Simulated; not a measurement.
# CuSe2: one candidate structure, part 2 of 3

Aim: relax CuSe2 from this start, 2H molybdenite type (P6_3/mmc, No. 194), and see where it ends.

DFT PBE, scalar-relativistic, plane waves, PAW. Earlier steps stand in the parts before.

## (3) Rough relaxation on the coarse mesh

The input, input.yaml:

```yaml
crystal:
  lattice:
    - [3.2312943946, 0.0, 0.0]
    - [-1.6156471973, 2.7983830329, 0.0]
    - [0.0, 0.0, 12.56841014]
  atoms:
    - { symbol: Cu, position: [0.3333333333, 0.6666666667, 0.25] }
    - { symbol: Cu, position: [0.6666666667, 0.3333333333, 0.75] }
    - { symbol: Se, position: [0.3333333333, 0.6666666667, 0.6275] }
    - { symbol: Se, position: [0.6666666667, 0.3333333333, 0.1275] }
    - { symbol: Se, position: [0.3333333333, 0.6666666667, 0.8725] }
    - { symbol: Se, position: [0.6666666667, 0.3333333333, 0.3725] }
basis:
  ecutwfc: 420
kpoints:
  mp_grid: { grid: [6, 6, 2] }
hamiltonian:
  xc: pbe
scf:
  occupations: { method: gaussian, width: 0.1 }
  lower_state_search: "off"
output:
  forces: true
  stress: true
  eigenvalues: true
relax:
  adjacent_minimum: "off"
  f_tol: 0.04
  max_steps: 70
  cell: { stress_tol: 0.4 }
```

On the command line:

```bash
> dft run input.yaml --threads 1 --pin off --max-ram 2560MiB --backend cpu --events-out ev --progress --plain --runs-dir out
```

Output:

```text
Warning: RAYON_NUM_THREADS=1 ignored (pool sized by the plan → 1); use --threads N
Engine: dft, aarch64-unknown-linux-gnu
Pseudopotentials: kind: paw
Pseudopotential: Cu, paw, valence charge 19, recommended cutoff 420 eV (normal), Cu.paw
Pseudopotential: Se, paw, valence charge 16, recommended cutoff 420 eV (normal), Se.paw
Functional definition: PBE
  parameter kappa = 0.804
  parameter beta = 0.06672455060314922
  exchange = pbe_x(kappa = kappa, mu = beta*pi^2/3)
  correlation = pbe_c(beta = beta)
Crystal: 6 atoms, lattice volume = 113.649 Å³
Basis set: ecut = 420 eV, 2275 PW (Γ), exchange–correlation on 48×48×180 points (8 copies of the dense FFT grid, shifted against one another)
Bands: 62, of which v1, the nominal top of the filled ones, is band 51 counted from 1 (50 counted from 0)
Symmetry: 24 space group operations
Space group: P63/mmc (ITA 194), of the structure as read, at distance tolerance 4.8e-5 Å
k-points: 14 of 72
Non-local potential: Cu, projectors of the file, l = 0: 3, l = 1: 2, l = 2: 3, l = 3: 1
Non-local potential: Se, projectors of the file, l = 0: 2, l = 1: 2, l = 2: 3, l = 3: 1
PAW form: soft (Blöchl's): semilocal exchange-correlation on the pseudo side does not see the compensation charge
PAW one-centre angular grid: Cu, 590 points (default); XC on 64 Gauss nodes
PAW one-centre angular grid: Se, 590 points (default); XC on 64 Gauss nodes
Initial density: superposition of atomic densities (neutral atoms: chi_scale 0, normalization atom), corrected by the library's trained network
Initial wavefunctions: pseudopotential atomic-orbital guess
Functional: x = pbe(κ = 0.804, μ = 0.2195149727645171), c = pbe(β = 0.06672455060314922)
SCF iter   1: F=—  HF=-35125.253796 eV  |F-HF|=—  |Δ(HF+E_count)|=         —  Δρ=7.56e-3  dr2=6.32e-2  ethr=1.77e-3  ⟨swp⟩=5.5  Hψ=3040  notcnv=0  defer=13
preconditioner: auto → LDOS  [metal: Δε(μ)=0.023 eV  Ē_g=10.448 eV  σ=0.100 eV  W_gap=0.13  n_scr=40 (ndim 8)  ℏωp=23.6 eV  f_vac=0.057  D(μ)=6.97/eV (n_scr^D=66)  β→1.0]
SCF iter   2: F=—  HF=-35125.242152 eV  |F-HF|=—  |Δ(HF+E_count)|=   1.16e-2  Δρ=3.39e-3  dr2=9.45e-3  ethr=6.20e-5  ⟨swp⟩=2.0  Hψ=1375  notcnv=0  defer=73
SCF iter   3: F=—  HF=-35125.241146 eV  |F-HF|=—  |Δ(HF+E_count)|=   1.01e-3  Δρ=2.87e-3  dr2=6.90e-3  ethr=9.27e-6  ⟨swp⟩=2.0  Hψ=1462  notcnv=0  defer=73
SCF iter   4: F=—  HF=-35125.240621 eV  |F-HF|=—  |Δ(HF+E_count)|=   5.25e-4  Δρ=1.73e-3  dr2=3.06e-3  ethr=6.76e-6  ⟨swp⟩=1.0  Hψ=783  notcnv=0  defer=73
SCF iter   5: F=—  HF=-35125.240391 eV  |F-HF|=—  |Δ(HF+E_count)|=   2.30e-4  Δρ=1.11e-3  dr2=9.03e-4  ethr=3.00e-6  ⟨swp⟩=1.5  Hψ=797  notcnv=0  defer=73
SCF iter   6: F=—  HF=-35125.240253 eV  |F-HF|=—  |Δ(HF+E_count)|=   1.38e-4  Δρ=2.64e-4  dr2=6.93e-5  ethr=8.85e-7  ⟨swp⟩=2.0  Hψ=982  notcnv=0  defer=73
SCF iter   7: F=—  HF=-35125.240244 eV  |F-HF|=—  |Δ(HF+E_count)|=   8.98e-6  Δρ=8.15e-5  dr2=5.58e-6  ethr=6.79e-8  ⟨swp⟩=1.8  Hψ=833  notcnv=0  defer=73
SCF iter   8: F=—  HF=-35125.240245 eV  |F-HF|=—  |Δ(HF+E_count)|=   7.24e-7  Δρ=1.62e-5  dr2=1.77e-7  ethr=5.47e-9  ⟨swp⟩=2.0  Hψ=1067  notcnv=0  defer=73
SCF iter   9: F=-35125.240245 eV  HF=-35125.240245 eV  |F-HF|=6.85e-9  |Δ(HF+E_count)|=   7.73e-9  Δρ=3.70e-6  dr2=1.05e-8  ethr=9.80e-11  ⟨swp⟩=9.4  Hψ=3922  notcnv=0
SCF 1 converged in 9 iterations: F = -35125.240245 eV  dr2 = 1.05e-8
relax step   1: F+E_penalty+E_count = -35125.24024514 eV  Δ(F+E_penalty+E_count) = +0.000e0 eV  max|allowed force component| = 6.162e-1 eV/Å  Δτ_max = 0.0000 Å  P = +8.574 GPa  Ω = 113.649 Å³  (9 SCF iters, dr2 threshold 1.00e-7 eV, accepted)
Crystal: 6 atoms, lattice volume = 125.187 Å³
Basis set: ecut = 420 eV, 2455 PW (Γ), exchange–correlation on 48×48×180 points (8 copies of the dense FFT grid, shifted against one another)
Initial density: handed on by an earlier stage of this run
Initial wavefunctions: those handed on with the density
iter 1 solved again at ethr=1.30e-4 eV; its pass at ethr=3.10e-3 eV (dr2=1.33e-1 eV) is discarded
SCF iter   1: F=—  HF=-35125.659780 eV  |F-HF|=—  |Δ(HF+E_count)|=         —  Δρ=9.38e-3  dr2=1.32e-1  ethr=1.30e-4  ⟨swp⟩=2.1  Hψ=4525  notcnv=0
preconditioner: auto → LDOS  [insulator: Δε(μ)=0.144 eV  Ē_g=9.991 eV  σ=0.100 eV  W_gap=0.58  n_scr=52 (ndim 8)  ℏωp=22.5 eV  f_vac=0.099  D(μ)=3.66/eV (n_scr^D=26)  ε∞_Penn≈6.1  β→1.0]
SCF iter   2: F=—  HF=-35125.673716 eV  |F-HF|=—  |Δ(HF+E_count)|=   1.39e-2  Δρ=9.05e-3  dr2=1.75e-1  ethr=1.30e-4  ⟨swp⟩=3.1  Hψ=1835  notcnv=0
SCF iter   3: F=—  HF=-35125.625657 eV  |F-HF|=—  |Δ(HF+E_count)|=   4.81e-2  Δρ=2.74e-3  dr2=1.48e-2  ethr=1.30e-4  ⟨swp⟩=2.1  Hψ=1279  notcnv=0
SCF iter   4: F=—  HF=-35125.624162 eV  |F-HF|=—  |Δ(HF+E_count)|=   1.49e-3  Δρ=1.46e-3  dr2=2.21e-3  ethr=1.45e-5  ⟨swp⟩=2.0  Hψ=1118  notcnv=0
SCF iter   5: F=—  HF=-35125.624023 eV  |F-HF|=—  |Δ(HF+E_count)|=   1.39e-4  Δρ=2.28e-4  dr2=4.84e-5  ethr=2.17e-6  ⟨swp⟩=2.1  Hψ=1439  notcnv=0
SCF iter   6: F=—  HF=-35125.623938 eV  |F-HF|=—  |Δ(HF+E_count)|=   8.50e-5  Δρ=6.00e-5  dr2=6.04e-6  ethr=4.74e-8  ⟨swp⟩=2.0  Hψ=1534  notcnv=0
SCF iter   7: F=—  HF=-35125.623942 eV  |F-HF|=—  |Δ(HF+E_count)|=   4.33e-6  Δρ=3.22e-5  dr2=1.65e-6  ethr=5.92e-9  ⟨swp⟩=2.0  Hψ=1165  notcnv=0
SCF iter   8: F=-35125.623943 eV  HF=-35125.623943 eV  |F-HF|=5.55e-8  |Δ(HF+E_count)|=   5.53e-7  Δρ=8.22e-6  dr2=5.92e-8  ethr=5.88e-10  ⟨swp⟩=7.4  Hψ=3882  notcnv=0
SCF 2 converged in 8 iterations: F = -35125.623943 eV  dr2 = 5.92e-8
relax step   2: F+E_penalty+E_count = -35125.62394262 eV  Δ(F+E_penalty+E_count) = -3.837e-1 eV  max|allowed force component| = 2.841e-2 eV/Å  Δτ_max = 0.0316 Å  P = +1.373 GPa  Ω = 125.187 Å³  energy of the carried Pulay correction = -2.673e-3 eV  (8 SCF iters, dr2 threshold 6.00e-7 eV, accepted)
Crystal: 6 atoms, lattice volume = 127.980 Å³
Basis set: ecut = 420 eV, 2507 PW (Γ), exchange–correlation on 48×48×180 points (8 copies of the dense FFT grid, shifted against one another)
iter 1 solved again at ethr=2.78e-5 eV; its pass at ethr=3.10e-3 eV (dr2=2.83e-2 eV) is discarded
SCF iter   1: F=—  HF=-35125.701217 eV  |F-HF|=—  |Δ(HF+E_count)|=         —  Δρ=5.28e-3  dr2=2.78e-2  ethr=2.78e-5  ⟨swp⟩=2.2  Hψ=4893  notcnv=0
preconditioner: auto → LDOS  [metal: Δε(μ)=0.055 eV  Ē_g=9.902 eV  σ=0.100 eV  W_gap=0.28  n_scr=52 (ndim 8)  ℏωp=22.3 eV  f_vac=0.089  D(μ)=7.11/eV (n_scr^D=66)  β→1.0]
SCF iter   2: F=—  HF=-35125.697459 eV  |F-HF|=—  |Δ(HF+E_count)|=   3.76e-3  Δρ=2.69e-3  dr2=1.26e-2  ethr=2.72e-5  ⟨swp⟩=2.0  Hψ=1315  notcnv=0
SCF iter   3: F=—  HF=-35125.694566 eV  |F-HF|=—  |Δ(HF+E_count)|=   2.89e-3  Δρ=2.19e-3  dr2=4.19e-3  ethr=1.24e-5  ⟨swp⟩=2.0  Hψ=1247  notcnv=0
SCF iter   4: F=—  HF=-35125.694039 eV  |F-HF|=—  |Δ(HF+E_count)|=   5.26e-4  Δρ=1.25e-3  dr2=1.52e-3  ethr=4.11e-6  ⟨swp⟩=1.6  Hψ=904  notcnv=0
SCF iter   5: F=—  HF=-35125.693924 eV  |F-HF|=—  |Δ(HF+E_count)|=   1.16e-4  Δρ=2.63e-4  dr2=1.48e-4  ethr=1.49e-6  ⟨swp⟩=2.0  Hψ=1090  notcnv=0
SCF iter   6: F=—  HF=-35125.693867 eV  |F-HF|=—  |Δ(HF+E_count)|=   5.64e-5  Δρ=8.91e-5  dr2=8.30e-6  ethr=1.45e-7  ⟨swp⟩=2.0  Hψ=1034  notcnv=0
SCF iter   7: F=-35125.693869 eV  HF=-35125.693869 eV  |F-HF|=2.36e-7  |Δ(HF+E_count)|=   1.58e-6  Δρ=1.92e-5  dr2=2.62e-7  ethr=5.88e-10  ⟨swp⟩=6.4  Hψ=4900  notcnv=0
SCF 3 converged in 7 iterations: F = -35125.693869 eV  dr2 = 2.62e-7
relax step   3: F+E_penalty+E_count = -35125.69386859 eV  Δ(F+E_penalty+E_count) = -6.993e-2 eV  max|allowed force component| = 2.313e-1 eV/Å  Δτ_max = 0.0037 Å  P = -0.054 GPa  Ω = 127.980 Å³  energy of the carried Pulay correction = -3.282e-3 eV  (7 SCF iters, dr2 threshold 6.00e-7 eV, accepted)
[... from here on, the SCF cycles and remarks between the steps are left out ...]
relax step   4: F+E_penalty+E_count = -35125.90699753 eV  Δ(F+E_penalty+E_count) = -2.131e-1 eV  max|allowed force component| = 3.551e-1 eV/Å  Δτ_max = 0.0072 Å  P = -0.691 GPa  Ω = 129.236 Å³  energy of the carried Pulay correction = -3.551e-3 eV  (8 SCF iters, dr2 threshold 6.00e-7 eV, accepted)
relax step   5: F+E_penalty+E_count = -35126.12907828 eV  Δ(F+E_penalty+E_count) = -2.221e-1 eV  max|allowed force component| = 1.622e-1 eV/Å  Δτ_max = 0.0530 Å  P = -0.066 GPa  Ω = 131.727 Å³  energy of the carried Pulay correction = -4.078e-3 eV  (9 SCF iters, dr2 threshold 6.00e-7 eV, accepted)
relax step   6: F+E_penalty+E_count = -35126.20700785 eV  Δ(F+E_penalty+E_count) = -7.793e-2 eV  max|allowed force component| = 2.296e-1 eV/Å  Δτ_max = 0.0773 Å  P = +0.423 GPa  Ω = 125.508 Å³  energy of the carried Pulay correction = -2.744e-3 eV  (7 SCF iters, dr2 threshold 6.00e-7 eV, accepted)
relax step   7: F+E_penalty+E_count = -35126.22046105 eV  Δ(F+E_penalty+E_count) = -1.345e-2 eV  max|allowed force component| = 2.365e-2 eV/Å  Δτ_max = 0.1112 Å  P = +1.682 GPa  Ω = 118.273 Å³  energy of the carried Pulay correction = -1.103e-3 eV  (6 SCF iters, dr2 threshold 6.00e-7 eV, accepted)
relax step   8: F+E_penalty+E_count = -35126.23559405 eV  Δ(F+E_penalty+E_count) = -1.513e-2 eV  max|allowed force component| = 9.159e-3 eV/Å  Δτ_max = 0.0450 Å  P = -0.074 GPa  Ω = 122.581 Å³  energy of the carried Pulay correction = -2.092e-3 eV  (7 SCF iters, dr2 threshold 6.00e-7 eV, accepted)
relax step   9: F+E_penalty+E_count = -35126.29010843 eV  Δ(F+E_penalty+E_count) = -5.451e-2 eV  max|allowed force component| = 8.932e-3 eV/Å  Δτ_max = 0.0000 Å  P = +0.821 GPa  Ω = 122.581 Å³  stress off target by 1.30e0 GPa  SCF on the basis re-selected at this cell (its energy is not comparable with the rows above)  (8 SCF iters)
relax step  10: F+E_penalty+E_count = -35126.31646926 eV  Δ(F+E_penalty+E_count) = -2.636e-2 eV  max|allowed force component| = 4.556e-2 eV/Å  Δτ_max = 0.0029 Å  P = +0.800 GPa  Ω = 123.317 Å³  energy of the carried Pulay correction = -1.707e-4 eV  (7 SCF iters, dr2 threshold 6.00e-7 eV, accepted)
relax step  11: F+E_penalty+E_count = -35126.22994930 eV  Δ(F+E_penalty+E_count) = +8.652e-2 eV  max|allowed force component| = 1.770e-1 eV/Å  Δτ_max = 0.0334 Å  P = +0.639 GPa  Ω = 125.139 Å³  energy of the carried Pulay correction = -6.247e-4 eV  (7 SCF iters, dr2 threshold 6.00e-7 eV, rejected (line search))
relax step  12: F+E_penalty+E_count = -35126.32304111 eV  Δ(F+E_penalty+E_count) = -6.572e-3 eV  max|allowed force component| = 3.745e-2 eV/Å  Δτ_max = 0.0056 Å  P = -0.300 GPa  Ω = 125.412 Å³  energy of the carried Pulay correction = -6.935e-4 eV  (9 SCF iters, accepted)
Basis set: ecut = 420 eV, 2457 PW (Γ), exchange–correlation on 54×54×144 points (8 copies of the dense FFT grid, shifted against one another)
iter 1 solved again at ethr=9.52e-8 eV; its pass at ethr=3.10e-3 eV (dr2=9.72e-5 eV) is discarded
SCF iter   1: F=—  HF=-35126.312884 eV  |F-HF|=—  |Δ(HF+E_count)|=         —  Δρ=7.53e-4  dr2=1.81e-5  ethr=9.52e-8  ⟨swp⟩=3.0  Hψ=5022  notcnv=0
preconditioner: auto → LDOS  [metal: Δε(μ)=0.098 eV  Ē_g=9.647 eV  σ=0.100 eV  W_gap=0.47  n_scr=38 (ndim 8)  ℏωp=22.5 eV  f_vac=0.068  D(μ)=2.49/eV (n_scr^D=6)  β→1.0]
SCF iter   2: F=—  HF=-35126.323569 eV  |F-HF|=—  |Δ(HF+E_count)|=   1.07e-2  Δρ=3.39e-5  dr2=2.94e-6  ethr=1.77e-8  ⟨swp⟩=2.0  Hψ=1190  notcnv=0
SCF iter   3: F=—  HF=-35126.323542 eV  |F-HF|=—  |Δ(HF+E_count)|=   2.75e-5  Δρ=1.65e-5  dr2=5.32e-7  ethr=2.88e-9  ⟨swp⟩=2.0  Hψ=1191  notcnv=0
SCF iter   4: F=—  HF=-35126.323542 eV  |F-HF|=—  |Δ(HF+E_count)|=   5.57e-7  Δρ=8.14e-6  dr2=1.95e-7  ethr=5.22e-10  ⟨swp⟩=2.0  Hψ=1471  notcnv=0
SCF iter   5: F=—  HF=-35126.323542 eV  |F-HF|=—  |Δ(HF+E_count)|=   4.97e-8  Δρ=5.69e-6  dr2=4.59e-8  ethr=1.92e-10  ⟨swp⟩=2.0  Hψ=1125  notcnv=0
SCF iter   6: F=-35126.323542 eV  HF=-35126.323542 eV  |F-HF|=1.20e-9  |Δ(HF+E_count)|=   4.58e-9  Δρ=1.20e-6  dr2=2.30e-9  ethr=3.76e-12  ⟨swp⟩=4.1  Hψ=3607  notcnv=0
SCF 13 converged in 6 iterations: F = -35126.323542 eV  dr2 = 2.30e-9
relax step  13: F+E_penalty+E_count = -35126.32354228 eV  Δ(F+E_penalty+E_count) = -5.012e-4 eV  max|allowed force component| = 3.769e-2 eV/Å  Δτ_max = 0.0000 Å  P = -0.311 GPa  Ω = 125.412 Å³  stress off target by 3.15e-1 GPa  SCF on the basis re-selected at this cell (its energy is not comparable with the rows above)  (6 SCF iters)
basis re-selected at this cell: Δ(F+E_penalty+E_count) = -5.012e-4 eV, ΔP = -0.011 GPa vs the last step (what re-selecting the basis moved, of the pressure what is left beyond the Pulay correction that the steps carried, after the strain that the cell walked since its last selection, with what the two solves' SCF thresholds leave and, on support functions, any second-order correction that the steps lacked; it is no measure of the basis error at this ecutwfc). The dense FFT grid was sized anew with the basis: this SCF ran on 27×27×72 points, the steps before it on 25×25×72, so part of this shift can come from that change (see relax.cell in the input reference). This SCF's stress stands 3.15e-1 GPa from its target on what of the cell is left free (relax.cell.stress_tol is 4.00e-1 GPa) and its largest allowed force component is 3.77e-2 eV/Å (relax.f_tol is 4.00e-2 eV/Å): within both
SCF converged after 6 iterations
Free energy (F): -35126.323542 eV
Harris-Foulkes:  -35126.323542 eV  (|F-HF|=1.20e-9)
Internal energy: -35126.311058 eV  (E = F + TS)
E sigma→0 (E₀):  -35126.317300 eV
Entropy (-TS):   -0.012485 eV (-2.081 meV/atom)
Fermi energy:    9.765333 eV
--- Per-component energies (eV) ---
  E_band       = -2456.608934
  E_kinetic    = 1066.484555
  E_local      = -20404.777236  (includes V_loc(G=0)·N_el)
  E_nonlocal   = -1586.590685
  E_hartree    = 9568.397051
  E_xc         = -591.249576
  E_vxc        = -617.643955  (∫ρ·V_xc dr)
  E_paw        = -10983.287792  (= ΣΔE_a)
  E_vpaw       = -50.873489  (= ΣTr[D̂ρ^β])
  E_aug_tail   = -0.001852  (compensation charges beyond the density's cutoff)
  E_ewald      = -12195.285523
  E_smearing   = -0.012485  (= −TS)
  E_closure    = -0.000000  (closes the sum)
  Σ components = -35126.323542   (vs F -35126.323542, Δ=0.00e0)
--- Forces (eV/Å), atoms counted from 1 ---
  atom   1  Cu    -0.00000000    -0.00000000     0.00000000
  atom   2  Cu    -0.00000000     0.00000000     0.00000000
  atom   3  Se    -0.00000000    -0.00000000     0.03769308
  atom   4  Se    -0.00000000     0.00000000     0.03769308
  atom   5  Se    -0.00000000    -0.00000000    -0.03769308
  atom   6  Se     0.00000000     0.00000000    -0.03769308
  max |Σ_I F_I| component: 4.16e-17 eV/Å
--- Stress (GPa, compression-positive) ---
       -0.314864       0.000000       0.000000
        0.000000      -0.314864       0.000000
        0.000000       0.000000      -0.301868
  P = ⅓ Tr σ = -0.3105 GPa (-3.105 kbar)
--- Band table (eV; the first three rows and the last of 14) ---
  k-point 0: bands = ["-102.8465", "-102.8464", "-60.3392", "-60.3392", "-60.1810", "-60.1810", "-60.1810", "-60.1810", "-38.7334", "-38.7331", "-38.6924", "-38.6921", "-38.6718", "-38.6718", "-38.6701", "-38.6701", "-38.6598", "-38.6598", "-38.6581", "-38.6581", "-38.5262", "-38.5262", "-38.5261", "-38.5261", "-38.5251", "-38.5251", "-38.5250", "-38.5250", "-5.6146", "-5.0113", "-3.5579", "-2.1672", "3.2395", "5.7120", "5.7120", "5.8140", "5.8210", "5.8210", "6.4998", "6.4998", "6.6138", "6.6138", "7.4064", "7.5671", "8.9261", "8.9693", "8.9693", "9.4398", "9.4398", "9.6863", "9.6863", "10.2975", "10.2975", "11.5389", "11.7851", "11.9398", "15.6648", "15.6648", "15.9514", "16.4490", "16.4490", "16.4968"]
  k-point 1: bands = ["-102.8465", "-102.8465", "-60.3392", "-60.3392", "-60.1810", "-60.1810", "-60.1810", "-60.1810", "-38.7332", "-38.7332", "-38.6922", "-38.6922", "-38.6710", "-38.6710", "-38.6710", "-38.6710", "-38.6589", "-38.6589", "-38.6589", "-38.6589", "-38.5261", "-38.5261", "-38.5261", "-38.5261", "-38.5251", "-38.5251", "-38.5251", "-38.5251", "-5.3780", "-5.3780", "-2.8445", "-2.8445", "4.3833", "4.3833", "5.7622", "5.7622", "5.7622", "5.7622", "6.5615", "6.5615", "6.5615", "6.5615", "7.3959", "7.3959", "9.1230", "9.1230", "9.1230", "9.1230", "10.0710", "10.0710", "10.0710", "10.0710", "10.3319", "10.3319", "12.3290", "12.3290", "15.4741", "15.4741", "16.0262", "16.0262", "16.0262", "16.0262"]
  k-point 2: bands = ["-102.8465", "-102.8464", "-60.3392", "-60.3392", "-60.1811", "-60.1811", "-60.1810", "-60.1810", "-38.7333", "-38.7330", "-38.6923", "-38.6920", "-38.6718", "-38.6718", "-38.6702", "-38.6701", "-38.6598", "-38.6597", "-38.6582", "-38.6581", "-38.5262", "-38.5261", "-38.5261", "-38.5259", "-38.5251", "-38.5250", "-38.5250", "-38.5248", "-5.4363", "-4.8798", "-3.3780", "-2.1134", "3.4382", "5.0884", "5.4502", "5.7629", "5.9101", "5.9299", "6.3755", "6.4269", "6.4493", "6.5297", "7.1881", "7.3616", "8.3107", "8.4452", "8.5291", "8.5849", "9.0469", "9.0853", "9.5591", "9.6726", "10.4157", "12.1777", "12.8385", "13.1822", "15.0262", "15.9375", "16.5440", "16.8284", "17.1543", "17.3147"]
  k-point 13: bands = ["-102.8464", "-102.8464", "-60.3392", "-60.3392", "-60.1813", "-60.1813", "-60.1812", "-60.1812", "-38.7329", "-38.7329", "-38.6919", "-38.6919", "-38.6712", "-38.6712", "-38.6711", "-38.6711", "-38.6590", "-38.6590", "-38.6589", "-38.6589", "-38.5259", "-38.5259", "-38.5259", "-38.5259", "-38.5247", "-38.5247", "-38.5246", "-38.5246", "-4.5289", "-4.5289", "-2.2905", "-2.2905", "4.2181", "4.2181", "4.6826", "4.6826", "4.8466", "4.8466", "5.7544", "5.7544", "6.9018", "6.9018", "6.9236", "6.9236", "7.1053", "7.1053", "7.2445", "7.2445", "8.0108", "8.0108", "9.1074", "9.1074", "10.9445", "10.9445", "15.3667", "15.3667", "15.5381", "15.5381", "17.9661", "17.9661", "18.4730", "18.4730"]
--- Relaxed structure (11 steps of the walk, 10 accepted, 2 SCFs on fresh bases) ---
  F+E_penalty+E_count = -35126.32354228 eV   max|allowed force component| = 3.769e-2 eV/Å   (the final SCF, on the basis selected at the relaxed cell)
  cell:  # Å, volume = 125.4119 Å³
    - [3.80470253435352, 0.0, 0.0]
    - [-1.90235126717676, 3.2949690485931837, 0.0]
    - [0.0, 0.0, 10.00383960001044]
  atoms:
    - { symbol: Cu, position: [0.3333333333333333, 0.6666666666666666, 0.24999999999999997] }
    - { symbol: Cu, position: [0.6666666666666666, 0.3333333333333333, 0.7499999999999999] }
    - { symbol: Se, position: [0.3333333333333333, 0.6666666666666666, 0.6230100211087382] }
    - { symbol: Se, position: [0.6666666666666666, 0.3333333333333333, 0.12301002110873832] }
    - { symbol: Se, position: [0.3333333333333333, 0.6666666666666666, 0.8769899788912615] }
    - { symbol: Se, position: [0.6666666666666666, 0.3333333333333333, 0.3769899788912617] }
```

Wall time 1.7 min (1 thread of Arm Neoverse V1, shared host); peak memory 0.43 GiB.

The steps of the relaxation:

```csv
step,E - E(step 1) (eV/cell),largest force component (eV/Å),pressure (GPa),volume (Å³)
1,0.0000,0.6162,8.57,113.65
2,-0.3837,0.0284,1.37,125.19
3,-0.4536,0.2313,-0.05,127.98
4,-0.6668,0.3551,-0.69,129.24
5,-0.8888,0.1622,-0.07,131.73
6,-0.9668,0.2296,0.42,125.51
7,-0.9802,0.0237,1.68,118.27
8,-0.9953,0.0092,-0.07,122.58
9,-1.0499,0.0089,0.82,122.58
10,-1.0762,0.0456,0.80,123.32
11,-0.9897,0.1770,0.64,125.14
12,-1.0828,0.0374,-0.30,125.41
13,-1.0833,0.0377,-0.31,125.41
```

Step 1 is the start. Steps 9, 13 each repeat the geometry before them on a plane-wave basis chosen anew, so the energy can jump there without any move. Step 11 was tried and not accepted.

|  | before | after | change |
| --- | --- | --- | --- |
| a (Å) | 3.231 | 3.805 | +17.7 % |
| b (Å) | 3.231 | 3.805 | +17.7 % |
| c (Å) | 12.568 | 10.004 | -20.4 % |
| volume (Å³/atom) | 18.94 | 20.90 | +10.4 % |
| shortest distance (Å) | 2.419 | 2.538 | +4.9 % |
| space group (0.01 Å) | P6_3/mmc | P6_3/mmc | same |

The end holds layers, chains or molecules that no bond joins, and this functional has no dispersion term, so the space between them comes out too large.

Forces and stress were held to the start's 24 operations: a distortion of lower symmetry was not tested.

(Part 2 of 3 ends here.)
